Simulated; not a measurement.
# CH3FMoO2: vertical spin-state energies

Which spin state of CH3FMoO2 lies lowest at this geometry? A script is to give vertical spin-state energies; the system is CH3FMoO2.

Program: an electronic-structure code, driven from Python. Level of theory: r2SCAN/def2-SVP. These are calculated values, not measurements.

**1. Starting point**

Bond lengths: C1–Mo2 2.172 Å, Mo2–O3 1.792 Å, Mo2–O4 1.815 Å, Mo2–F5 1.984 Å, C1–H6 1.078 Å, C1–H7 1.113 Å, C1–H8 1.166 Å. Angles: C1–Mo2–O3 107.6°, C1–Mo2–O4 112.5°, C1–Mo2–F5 110.7°, O3–Mo2–O4 108.3°, O3–Mo2–F5 110.2°, O4–Mo2–F5 107.6°, Mo2–C1–H6 113.1°, Mo2–C1–H7 110.8°, Mo2–C1–H8 107.2°, H6–C1–H7 111.7°, H6–C1–H8 107.6°, H7–C1–H8 106.1°.

ch3fmoo2.xyz, read by the script:

```xyz
8

C    -1.07740   -0.06520    0.45260
Mo    0.92570   -0.03270   -0.38750
O     1.89710   -1.26300    0.47990
O     0.94200   -0.43680   -2.15730
F     1.74470    1.76150   -0.17540
H    -1.58010   -1.00850    0.31170
H    -1.06150    0.23680    1.52370
H    -1.69820    0.75070   -0.10350
```

**2. The code**

spin_ch3fmoo2.py reads:

```python
'''Vertical spin-state energies of CH3FMoO2.'''

import logging
import sys

import dft as az

logging.basicConfig(stream=sys.stdout, format='%(name)s: %(message)s')
log = logging.getLogger('dft_job')
log.setLevel(logging.INFO)


def main() -> None:
    ch3fmoo2 = az.Crystal.molecule_from_extxyz('ch3fmoo2.xyz')

    job = (
        ch3fmoo2.calculation()
        .basis(gaussian='def2-SVP')
        .functional('r2scan')
    )
    found = {}
    for unpaired in [0, 2]:
        r = job.spin('collinear', total=unpaired).run(threads=1).report
        s = unpaired / 2
        found[unpaired] = r['free_energy_ev']
        log.info(f'2S+1 = {unpaired + 1}: E = {found[unpaired]:.5f} eV, <S^2> = {abs(r["mean_field"]["state"]["spin_squared"]):.3f} (pure state {s * (s + 1):.2f})')
    lowest = min(found, key=found.get)
    for unpaired, e in found.items():
        log.info(f'multiplicity {unpaired + 1}: {96.485332 * (e - found[lowest]):.1f} kJ/mol above the lowest')


if __name__ == '__main__':
    main()
```

**3. The calls as engine input**

The engine receives this input (first run):

```yaml
crystal:
  periodic: [false, false, false]
  atoms:
    - { symbol: C, position_ang: [-1.0774, -0.0652, 0.4526] }
    - { symbol: Mo, position_ang: [0.9257, -0.0327, -0.3875] }
    - { symbol: O, position_ang: [1.8971, -1.263, 0.4799] }
    - { symbol: O, position_ang: [0.942, -0.4368, -2.1573] }
    - { symbol: F, position_ang: [1.7447, 1.7615, -0.1754] }
    - { symbol: H, position_ang: [-1.5801, -1.0085, 0.3117] }
    - { symbol: H, position_ang: [-1.0615, 0.2368, 1.5237] }
    - { symbol: H, position_ang: [-1.6982, 0.7507, -0.1035] }
basis:
  gaussian:
    orbitals: def2-SVP
hamiltonian:
  xc: r2scan
magnetization:
  spin_polarized: true
  initial_magnetization: 0.0
```

**4. The run**

Started as:

```console
$ python spin_ch3fmoo2.py
```

Output:

```text
dft_job: 2S+1 = 1: E = -9746.66812 eV, <S^2> = 0.000 (pure state 0.00)
dft_job: 2S+1 = 3: E = -9743.91123 eV, <S^2> = 2.022 (pure state 2.00)
dft_job: multiplicity 1: 0.0 kJ/mol above the lowest
dft_job: multiplicity 3: 266.0 kJ/mol above the lowest
```

Run time: 63 s. Hardware: 1 thread of Arm Neoverse V1, shared host; peak memory 0.36 GiB.

**5. Inputs of later runs**

The engine's inputs for the other runs:

Run 2, against run 1:

```diff
@@ -19 +19 @@
-  initial_magnetization: 0.0
+  initial_magnetization: 2.0
```

**6. What each run gave**

The 2 runs, in the order started:

| run | 2S+1 | energy from run 1 (eV) | <S²> | SCF cycles | CPU time (s) |
| --- | --- | --- | --- | --- | --- |
| 1 | 1 | 0.0000 | 0.00 | 22 | 15 |
| 2 | 3 | 2.7569 | 2.02 | 88 | 47 |

**7. Outcome**

```
        quantity             value
   runs compared                 2
          lowest  run 1 (2S+1 = 1)
next above it by          2.757 eV
```

In order: multiplicity 1 (+0.00 eV) and multiplicity 3 (+2.76 eV), all at the one geometry. Notes:
- The geometry is a force-field or estimated start, not a minimum of this method, and the basis set is short of its limit. All parts are taken at fixed geometry, without zero-point energy.
- def2 sets replace the cores of elements past krypton by effective core potentials.
- Spin-orbit coupling, which mixes and shifts the spin states of heavy atoms, is left out.
